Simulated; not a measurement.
# CrSe2: the cost of one run

Method: DFT PBE, scalar-relativistic, plane waves, PAW.

1 further run of the same task is left out (it didn't finish).

## 1. The structure to begin with

It takes space group P4/mmm (No. 123, tetragonal). The conventional cell has a = 3.750 Å, b = 3.750 Å, c = 5.304 Å, α = 90.00°, β = 90.00°, γ = 90.00°. Cr (site symmetry 4/mmm) is surrounded by 6 Se at 2.65 Å. Around Se (site symmetry 4/mmm) lie 2 Cr at 2.65 Å. Se (site symmetry 4/mmm) has 4 Cr at 2.65 Å as nearest neighbours.

Structure file:

```
CELL_PARAMETERS angstrom
3.75049 0.00000 0.00000
0.00000 3.75049 0.00000
0.00000 0.00000 5.30400
ATOMIC_POSITIONS crystal
Cr 0.00000 0.00000 0.00000
Se 0.00000 0.00000 0.50000
Se 0.50000 0.50000 0.00000
```

A structure generator made this guess: ordered vacancies on the cation sites of rock salt (P4/mmm, No. 123). The dimensions are guesses.

## 2. A first look at the guess

input.yaml

```yaml
crystal:
  lattice:
    - [3.75049437, 0.0, 0.0]
    - [0.0, 3.75049437, 0.0]
    - [0.0, 0.0, 5.304]
  atoms:
    - { symbol: Cr, position: [0.0, 0.0, 0.0], spin: 3.0 }
    - { symbol: Se, position: [0.0, 0.0, 0.5] }
    - { symbol: Se, position: [0.5, 0.5, 0.0] }
basis:
  ecutwfc: 420
kpoints:
  mp_grid: { grid: [4, 4, 4] }
hamiltonian:
  xc: pbe
scf:
  occupations: { method: gaussian, width: 0.1 }
  lower_state_search: "off"
output:
  forces: true
  stress: true
  eigenvalues: true
  populations: true
magnetization:
  spin_polarized: true
```

Launch:

```
$ dft run input.yaml --threads 1 --pin off --max-ram 2048MiB --backend cpu --events-out ev --progress --plain --runs-dir out
```

Q: Estimate wall time and peak memory on 1 thread of Arm Neoverse V2, shared host.

About 6.3 s, with a peak of 0.36 GiB.
